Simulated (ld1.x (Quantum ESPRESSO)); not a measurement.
**Manganese: generating and testing a PAW potential**

Task: generate the file, and judge it by its errors in other configurations, its logarithmic derivatives, its ghosts and its cutoff.

Program: ld1.x (Quantum ESPRESSO) 7.5. Reference atom: LDA (PW92), scalar-relativistic, spherical and spin-unpolarised. All values are calculated.

### Step 1. The design

Typed settings, in words:

- element: manganese (Mn, Z = 25)
- type: PAW
- frozen core: [Ar]
- valence charge: 7
- reference configuration: 3d5 4s1.5 4p0.5
- partial waves: 4s (bound): rcut 2.15, rcutus 2.90 bohr; 4s channel at 1.15 Ry: rcut 2.15, rcutus 2.90 bohr; 4p (bound): rcut 3.10, rcutus 3.90 bohr; 4p channel at 1.1 Ry: rcut 3.10, rcutus 3.90 bohr; 3d (bound): rcut 1.35, rcutus 1.85 bohr; 3d channel at 0.15 Ry: rcut 1.35, rcutus 1.85 bohr
- local potential: all-electron potential smoothed inside 3.40 bohr (lloc = -1)
- core correction: Bessel-smoothed model core inside 1.25 bohr
- augmentation charge: BESSEL, radius 1.05 bohr

An earlier all-electron run gives the scale for the radii.

All-electron outer shells of the reference configuration (LDA (PW92), scalar-relativistic, ld1.x):

| shell | level (eV) | outermost node (bohr) | outermost maximum (bohr) |
| --- | --- | --- | --- |
| 3s | -86.25 | 0.34 | 0.74 |
| 3p | -55.33 | 0.31 | 0.75 |
| 3d | -7.82 | – | 0.75 |
| 4s | -5.81 | 1.05 | 2.47 |
| 4p | -1.89 | 1.16 | 3.34 |

### Step 2. Generating the potential

File Mn.in:

```
 &input
   title='Mn', zed=25., rel=1, dft='PW', iswitch=3,
   config='[Ar] 3d5 4s1.5 4p0.5',
   nld=3, rlderiv=4.25, eminld=-3.0, emaxld=5.0, deld=0.02
 /
 &inputp
   pseudotype=3, lpaw=.true., tm=.true., lloc=-1, rcloc=3.40,
   nlcc=.true., new_core_ps=.true., rcore=1.25,
   which_augfun='BESSEL', rmatch_augfun=1.05,
   file_pseudopw='Mn.UPF', file_wfcaegen='ae.wfc', file_wfcncgen='nc.wfc', file_beta='beta', file_chi='chi', file_wfcusgen='us.wfc'
 /
6
4S  1  0   1.50   0.00  2.15  2.90  0.0
4S  1  0   0.00   1.15  2.15  2.90  0.0
4P  2  1   0.50   0.00  3.10  3.90  0.0
4P  2  1   0.00   1.10  3.10  3.90  0.0
3D  3  2   5.00   0.00  1.35  1.85  0.0
3D  3  2   0.00   0.15  1.35  1.85  0.0
 &test
   configts(1)='3d5 4s1.5 4p0.5'
 /
```

Command:

```
$ ld1.x < Mn.in > Mn.out
```

Output in Mn.out (without the banner and most projector matrices):

```text
     Program LD1 v.7.5
     --------------------------- All-electron run ----------------------------

     Mn
     scalar relativistic calculation

     atomic number is 25.00
     dft =PW   lsd =0 sic =0 latt =0  beta=0.20 tr2=1.0E-14
     Exchange-correlation= PW
                           (   1   4   0   0   0   0   0)
     mesh =1187 r(mesh) = 100.09544 a.u. xmin = -7.00 dx = 0.01250
     1 Ry =  13.60569312 eV, c = 137.03599908

     n l     nl                  e(Ry)          e(Ha)          e(eV)
     1 0     1S 1( 2.00)      -471.5266      -235.7633     -6415.4467
     2 0     2S 1( 2.00)       -54.6097       -27.3048      -743.0024
     2 1     2P 1( 6.00)       -46.3459       -23.1729      -630.5675
     3 0     3S 1( 2.00)        -6.3390        -3.1695       -86.2471
     3 1     3P 1( 6.00)        -4.0667        -2.0334       -55.3306
     3 2     3D 1( 5.00)        -0.5746        -0.2873        -7.8181
     4 0     4S 1( 1.50)        -0.4271        -0.2136        -5.8116
     4 1     4P 1( 0.50)        -0.1389        -0.0694        -1.8894

     final scf error:  8.9E-15 reached in  29 iterations

     Etot =   -2312.140996 Ry,   -1156.070498 Ha,  -31458.280849 eV

     Ekin =    2336.514369 Ry,    1168.257184 Ha,   31789.897480 eV
     Encl =   -5522.556866 Ry,   -2761.278433 Ha,  -75138.213972 eV
     Eh   =     973.294994 Ry,     486.647497 Ha,   13242.353000 eV
     Exc  =     -99.393492 Ry,     -49.696746 Ha,   -1352.317356 eV

     normalization and overlap integrals

     s(1S/1S) =  1.000000  <r> =   0.0610  <r2> =    0.0050  r(max) =   0.0400
     s(2S/2S) =  1.000000  <r> =   0.2801  <r2> =    0.0927  r(max) =   0.2331
     s(2P/2P) =  1.000000  <r> =   0.2474  <r2> =    0.0753  r(max) =   0.1885
     s(3S/3S) =  1.000000  <r> =   0.8533  <r2> =    0.8414  r(max) =   0.7361
     s(3P/3P) =  1.000000  <r> =   0.9054  <r2> =    0.9683  r(max) =   0.7547
     s(3D/3D) =  1.000000  <r> =   1.2133  <r2> =    1.9827  r(max) =   0.7547
     s(4S/4S) =  1.000000  <r> =   3.0287  <r2> =   10.6504  r(max) =   2.4747
     s(4P/4P) =  1.000000  <r> =   4.3149  <r2> =   22.1969  r(max) =   3.3405

     ------------------------ End of All-electron run ------------------------

     --------------------- Generating PAW atomic setup --------------------

      Generating local potential from pseudized AE potential:
      Matching radius rcloc =   3.4000

      Local pseudo, rcloc= 3.425 Estimated cut-off energy=     2.05 Ry

      Computing core charge for nlcc:

       r > 1.26 : true rho core
      Core charge pseudized with two Bessel functions
      Integrated core pseudo-charge :   9.46
      Wfc-us  4S rcutus= 2.875  Estimated cut-off energy=     5.62 Ry
      Wfc-us  4S rcutus= 2.875  Estimated cut-off energy=    10.40 Ry
      Wfc-us  4P rcutus= 3.881  Estimated cut-off energy=     5.08 Ry
      Wfc-us  4P rcutus= 3.881  Estimated cut-off energy=    10.31 Ry
      Wfc-us  3D rcutus= 1.833  Estimated cut-off energy=    34.72 Ry
      Wfc-us  3D rcutus= 1.833  Estimated cut-off energy=    51.06 Ry

     Required augmentation: BESSEL   radius:    1.050000
     Suggested rho cutoff for augmentation:  88.74 Ry

     Estimated PAW energy = -119.185816 Ryd

     The PAW screened D coefficients
     0.43018     0.40735     0.00000     0.00000     0.00000     0.00000
     0.40735     0.42333     0.00000     0.00000     0.00000     0.00000
     0.00000     0.00000     0.06192     0.07775     0.00000     0.00000
     0.00000     0.00000     0.07775     0.02804     0.00000     0.00000
     0.00000     0.00000     0.00000     0.00000    -2.24871    -1.23219
     0.00000     0.00000     0.00000     0.00000    -1.23219    -0.77195

     The PAW descreened D coefficients (US)
    -0.44784    -0.42856     0.00000     0.00000     0.00000     0.00000
    -0.42856    -0.39270     0.00000     0.00000     0.00000     0.00000
     0.00000     0.00000    -0.21504    -0.40214     0.00000     0.00000
     0.00000     0.00000    -0.40214    -0.80932     0.00000     0.00000
     0.00000     0.00000     0.00000     0.00000    -0.68363    -0.32625
     0.00000     0.00000     0.00000     0.00000    -0.32625    -0.24442

     ------------------- End of pseudopotential generation -------------------

     [... the all-electron block is printed once more ...]


     Computing logarithmic derivative in   4.26266
     Computing logarithmic derivative in   4.26266
     Computing the partial wave expansion
     R is outside the sphere for l=    0 j= 0.00
     R is outside the sphere for l=    0 j= 0.00
     R is outside the sphere for l=    1 j= 0.00
     R is outside the sphere for l=    1 j= 0.00
     R is outside the sphere for l=    2 j= 0.00
     R is outside the sphere for l=    2 j= 0.00

     ---------------------- Testing the pseudopotential ----------------------

     Mn
     scalar relativistic calculation

     atomic number is 25.00   valence charge is  7.00
     dft = SLA  PW   NOGX NOGC   lsd =0 sic =0 latt =0  beta=0.20 tr2=1.0E-14
     mesh =1187 r(mesh) = 100.09544 xmin = -7.00 dx = 0.01250

     n l     nl             e AE (Ry)        e PS (Ry)    De AE-PS (Ry)
     3 2     3D   1( 5.00)       -0.57462       -0.57462       -0.00000
     1 0     4S   1( 1.50)       -0.42715       -0.42715        0.00000
     2 1     4P   1( 0.50)       -0.13887       -0.13887        0.00000

     eps = 1.3E-16  iter =  4

     Etot =   -2312.140996 Ry,   -1156.070498 Ha,  -31458.280849 eV
     Etotps =  -119.185813 Ry,     -59.592907 Ha,   -1621.605598 eV

     Ekin =      66.268630 Ry,      33.134315 Ha,     901.630637 eV
     Encl =    -113.654401 Ry,     -56.827200 Ha,   -1546.346901 eV
     Ehrt =      27.593450 Ry,      13.796725 Ha,     375.428007 eV
     Ecxc =     -99.393491 Ry,     -49.696746 Ha,   -1352.317341 eV
     (Ecc =     -16.238383 Ry,      -8.119191 Ha,    -220.934451 eV)

     ---------------------- End of pseudopotential test ----------------------
```

It took 1.4 s on 1 thread of Neoverse-V2, shared host. (Generation and the later configuration tests together.)

Partial waves on a coarse radial grid (AE all-electron, PS pseudo):

```
r (bohr)   3d AE   3d PS
   0.195  0.2342  0.0101
   0.390  0.6300  0.0729
   0.585  0.8431  0.2068
   0.780  0.8888  0.3834
   0.975  0.8458  0.5447
   1.170  0.7673  0.6380
   1.365  0.6797  0.6459
   1.560  0.5946  0.5917
   1.755  0.5168  0.5169
   1.950  0.4476  0.4476
   2.145  0.3870  0.3870
   2.340  0.3343  0.3343
   2.535  0.2886  0.2886
   2.730  0.2492  0.2492
   2.925  0.2151  0.2151
   3.120  0.1857  0.1857
   3.315  0.1603  0.1603
   3.510  0.1383  0.1383
   3.705  0.1194  0.1194
   3.900  0.1030  0.1030
   4.095  0.0889  0.0889
   4.290  0.0767  0.0767
   4.485  0.0662  0.0662
   4.680  0.0571  0.0571
   4.875  0.0493  0.0493
   5.070  0.0425  0.0425
```

### Step 3. Configuration tests

File Mn.test.in:

```
 &input
   title='Mn', zed=25., rel=1, dft='PW', iswitch=2,
   config='[Ar] 3d5 4s1.5 4p0.5'
 /
 &test
   file_pseudo='Mn.UPF', nconf=10,
   configts(1)='3d5 4s1.5 4p0.5',
   configts(2)='3d5 4s2 4p0',
   configts(3)='3d5 4s1 4p0',
   configts(4)='3d5 4s0 4p0',
   configts(5)='3d5 4s0 4p2',
   configts(6)='3d4 4s0 4p0',
   configts(7)='3d6 4s0 4p0',
   configts(8)='3d3 4s0 4p0',
   configts(9)='3d5 4s1.5 4p0.5', lsdts(9)=1,
   configts(10)='3d5 4s2 4p0', lsdts(10)=1
 /
```

Command:

```
$ ld1.x < Mn.test.in > Mn.test.out
```

Mn.test.out, the pseudopotential blocks, each with the warnings that came before it:

```text
     ---------------------- Testing the pseudopotential ----------------------

     Mn
     scalar relativistic calculation

     atomic number is 25.00   valence charge is  7.00
     dft =SLA  PW   NOGX NOGC   lsd =0 sic =0 latt =0  beta=0.20 tr2=1.0E-14
     mesh =1187 r(mesh) = 100.09544 xmin = -7.00 dx = 0.01250

     n l     nl             e AE (Ry)        e PS (Ry)    De AE-PS (Ry)
     3 2     3D   1( 5.00)       -0.57462       -0.57462       -0.00000
     1 0     4S   1( 1.50)       -0.42715       -0.42715        0.00000
     2 1     4P   1( 0.50)       -0.13887       -0.13887        0.00000

     eps = 1.5E-16  iter =  4

     Etot =   -2312.140996 Ry,   -1156.070498 Ha,  -31458.280849 eV
     Etotps =  -119.185813 Ry,     -59.592907 Ha,   -1621.605598 eV

     Ekin =      66.268630 Ry,      33.134315 Ha,     901.630637 eV
     Encl =    -113.654401 Ry,     -56.827200 Ha,   -1546.346901 eV
     Ehrt =      27.593450 Ry,      13.796725 Ha,     375.428007 eV
     Ecxc =     -99.393491 Ry,     -49.696746 Ha,   -1352.317341 eV
     (Ecc =     -16.238383 Ry,      -8.119191 Ha,    -220.934451 eV)

     ---------------------- End of pseudopotential test ----------------------

     ---------------------- Testing the pseudopotential ----------------------

     Mn
     [...]
     n l     nl             e AE (Ry)        e PS (Ry)    De AE-PS (Ry)
     3 2     3D   1( 5.00)       -0.51516       -0.51492       -0.00024
     1 0     4S   1( 2.00)       -0.38828       -0.38839        0.00011
     2 1     4P   1( 0.00)       -0.10807       -0.10807        0.00001

     eps = 2.1E-15  iter =  9

     Etot =   -2312.282994 Ry,   -1156.141497 Ha,  -31460.212834 eV
     Etotps =  -119.327847 Ry,     -59.663923 Ha,   -1623.538065 eV
     dEtot_ae =      -0.141998 Ry
     dEtot_ps =      -0.142034 Ry,   Delta E=       0.000035 Ry

     [...]
     ---------------------- End of pseudopotential test ----------------------

     ---------------------- Testing the pseudopotential ----------------------

     Mn
     [...]
     n l     nl             e AE (Ry)        e PS (Ry)    De AE-PS (Ry)
     3 2     3D   1( 5.00)       -1.11826       -1.11848        0.00022
     1 0     4S   1( 1.00)       -0.89400       -0.89377       -0.00023
     2 1     4P   1( 0.00)       -0.54310       -0.54264       -0.00046

     eps = 1.1E-15  iter = 10

     Etot =   -2311.647476 Ry,   -1155.823738 Ha,  -31451.566162 eV
     Etotps =  -118.692346 Ry,     -59.346173 Ha,   -1614.891637 eV
     dEtot_ae =       0.493520 Ry
     dEtot_ps =       0.493467 Ry,   Delta E=       0.000053 Ry

     [...]
     ---------------------- End of pseudopotential test ----------------------

     ---------------------- Testing the pseudopotential ----------------------

     Mn
     [...]
     n l     nl             e AE (Ry)        e PS (Ry)    De AE-PS (Ry)
     3 2     3D   1( 5.00)       -1.80966       -1.81028        0.00062
     1 0     4S   1( 0.00)       -1.43895       -1.44038        0.00143
     2 1     4P   1( 0.00)       -1.02183       -1.02126       -0.00057

     eps = 3.3E-17  iter =  7

     Etot =   -2310.481058 Ry,   -1155.240529 Ha,  -31435.696246 eV
     Etotps =  -117.525619 Ry,     -58.762809 Ha,   -1599.017500 eV
     dEtot_ae =       1.659938 Ry
     dEtot_ps =       1.660195 Ry,   Delta E=      -0.000257 Ry

     [...]
     ---------------------- End of pseudopotential test ----------------------

     Warning: n=3, l=2 expected 0 nodes, found 1
     ---------------------- Testing the pseudopotential ----------------------

     Mn
     [...]
     n l     nl             e AE (Ry)        e PS (Ry)    De AE-PS (Ry)
     3 2     3D   1( 5.00)       -0.72864       -0.72789       -0.00075
     1 0     4S   1( 0.00)       -0.52128       -0.52171        0.00043
     2 1     4P   1( 2.00)       -0.20794       -0.20808        0.00014

     eps = 2.6E-15  iter = 11

     Etot =   -2311.689258 Ry,   -1155.844629 Ha,  -31452.134640 eV
     Etotps =  -118.733946 Ry,     -59.366973 Ha,   -1615.457627 eV
     dEtot_ae =       0.451738 Ry
     dEtot_ps =       0.451867 Ry,   Delta E=      -0.000129 Ry

     [...]
     ---------------------- End of pseudopotential test ----------------------

     ---------------------- Testing the pseudopotential ----------------------

     Mn
     [...]
     n l     nl             e AE (Ry)        e PS (Ry)    De AE-PS (Ry)
     3 2     3D   1( 4.00)       -3.04968       -3.11976        0.07008  !
     1 0     4S   1( 0.00)       -2.21712       -2.23156        0.01443  !
     2 1     4P   1( 0.00)       -1.71334       -1.72075        0.00742  !

     eps = 3.6E-16  iter =  8

     Etot =   -2308.069150 Ry,   -1154.034575 Ha,  -31402.880565 eV
     Etotps =  -115.084086 Ry,     -57.542043 Ha,   -1565.798759 eV
     dEtot_ae =       4.071846 Ry
     dEtot_ps =       4.101727 Ry,   Delta E=      -0.029881 Ry

     [...]
     ---------------------- End of pseudopotential test ----------------------

     ---------------------- Testing the pseudopotential ----------------------

     Mn
     [...]
     n l     nl             e AE (Ry)        e PS (Ry)    De AE-PS (Ry)
     3 2     3D   1( 6.00)       -0.80881       -0.79877       -0.01005  !
     1 0     4S   1( 0.00)       -0.77990       -0.78535        0.00544  !
     2 1     4P   1( 0.00)       -0.45848       -0.45988        0.00140

     eps = 3.0E-15  iter = 12

     Etot =   -2311.767823 Ry,   -1155.883912 Ha,  -31453.203574 eV
     Etotps =  -118.804050 Ry,     -59.402025 Ha,   -1616.411443 eV
     dEtot_ae =       0.373173 Ry
     dEtot_ps =       0.381763 Ry,   Delta E=      -0.008591 Ry

     [...]
     ---------------------- End of pseudopotential test ----------------------

     ---------------------- Testing the pseudopotential ----------------------

     Mn
     [...]
     n l     nl             e AE (Ry)        e PS (Ry)    De AE-PS (Ry)
     3 2     3D   1( 3.00)       -4.48415       -4.68953        0.20538  !
     1 0     4S   1( 0.00)       -3.09575       -3.17570        0.07995  !
     2 1     4P   1( 0.00)       -2.51453       -2.50890       -0.00563  !

     eps = 2.5E-15  iter =  8

     Etot =   -2304.317237 Ry,   -1152.158618 Ha,  -31351.833179 eV
     Etotps =  -111.199162 Ry,     -55.599581 Ha,   -1512.941677 eV
     dEtot_ae =       7.823759 Ry
     dEtot_ps =       7.986651 Ry,   Delta E=      -0.162891 Ry

     [...]
     ---------------------- End of pseudopotential test ----------------------
```

2 tests gave no usable energy difference; the test run stopped with "negative rho".

The tests as a table, with energies relative to 3d5 4s1.5 4p0.5. A star marks tests that logged a warning.

```tsv
valence configuration	charge	ΔE all-electron (eV)	error AE − PS (meV)
3d5 4s2 4p0	0	-1.932	+0.5
3d5 4s1 4p0	+1	6.715	+0.7
3d5 4s0 4p0	+2	22.585	-3.5
3d5 4s0 4p2 *	0	6.146	-1.8
3d4 4s0 4p0	+3	55.400	-407
3d6 4s0 4p0	+1	5.077	-117
3d3 4s0 4p0	+4	106.448	-2216
```

### Step 4. Logarithmic derivatives

Taken from the files of the generation run. The phase is arctan(r·u′/u) with u = r·R, unwrapped, with energies in Ry. A pole is an energy at which the radial function vanishes at the test radius. The pseudo phase is shifted by a multiple of π to meet the all-electron one at the reference energy. Levels narrower than the energy grid can be missing from the poles. Left out: p, where the overlap operator is not positive , so their phases aren't trusted. The last column is the largest difference on the grid between −1 and +1 Ry.

| channel | radius (bohr) | reference (Ry) | poles AE | poles PS | window around the reference with phases within 0.05 rad (Ry) | largest difference near zero (rad) |
| --- | --- | --- | --- | --- | --- | --- |
| s | 4.26 | -0.43 | -0.20, 2.33 | -0.20, 2.33 | below 3.6 | 0.000 |
| d | 4.26 | -0.57 | -0.56, 1.23, 3.94 | -0.56, 1.23, 4.14 | below 2.2 | 0.001 |

Phases (rad) along the scan:

```
E (Ry)    d AE    d PS    s AE    s PS
 -3.00   1.436   1.436   1.426   1.426
 -2.52   1.424   1.424   1.410   1.410
 -2.04   1.408   1.408   1.388   1.388
 -1.56   1.385   1.385   1.351   1.351
 -1.08   1.347   1.347   1.269   1.269
 -0.60   1.012   1.012   0.622   0.622
 -0.12  -1.986  -1.986  -1.631  -1.631
  0.36  -3.072  -3.071  -1.874  -1.874
  0.84  -4.528  -4.527  -2.793  -2.794
  1.32  -4.740  -4.739  -4.397  -4.397
  1.80  -4.891  -4.883  -4.618  -4.618
  2.28  -5.442  -5.325  -4.705  -4.706
  2.76  -7.510  -7.427  -4.768  -4.771
  3.24  -7.747  -7.721  -4.842  -4.855
  3.72  -7.828  -7.808  -5.011  -5.124
  4.20  -7.882  -7.859  -6.454  -7.417
  4.68  -7.939  -7.903  -7.601  -7.760
```

### Step 5. Plane-wave convergence, by spherical Bessel functions

A separate test, outside the generator: the pseudo-atom's Hamiltonian at the reference potential is diagonalised in spherical Bessel functions j_l(qr) that vanish at 20 bohr, with q² up to the cutoff.

No cutoffs are read. The overlap operator is not positive in p (lowest eigenvalue -369.214), so the test is not defined there. The ghost test is not conclusive.

### Step 6. Outcome

```
                                                quantity                                          value
                                                 cutoffs                                 not determined
                                            bound ghosts                                 not determined
                            largest test error (AE − PS)  -2216 meV, for 3d3 4s0 4p0 (2 tests unsolved)
largest phase difference near zero energy, channels read                                      0.001 rad
         lowest eigenvalue of the overlap (Bessel basis)                                   -369.214 (p)
```

What this shows: The overlap operator is not positive definite in p, so a plane-wave run would break down once the basis is large enough. The worst unpolarised test, 3d3 4s0 4p0, is off by 2216 meV on 106.4 eV; by total energies transferability rates as poor. That test lies far up in energy; among those under 40 eV, nearer to bonding, the largest error is 117 meV. The test run broke off, so later configurations gave nothing; the verdict rests on few tests. No cutoffs are read. Ghosts could not be judged. Near zero energy the phases of the channels with partial waves that could be evaluated agree within 0.001 rad. All of this concerns the isolated atom, not yet a solid.
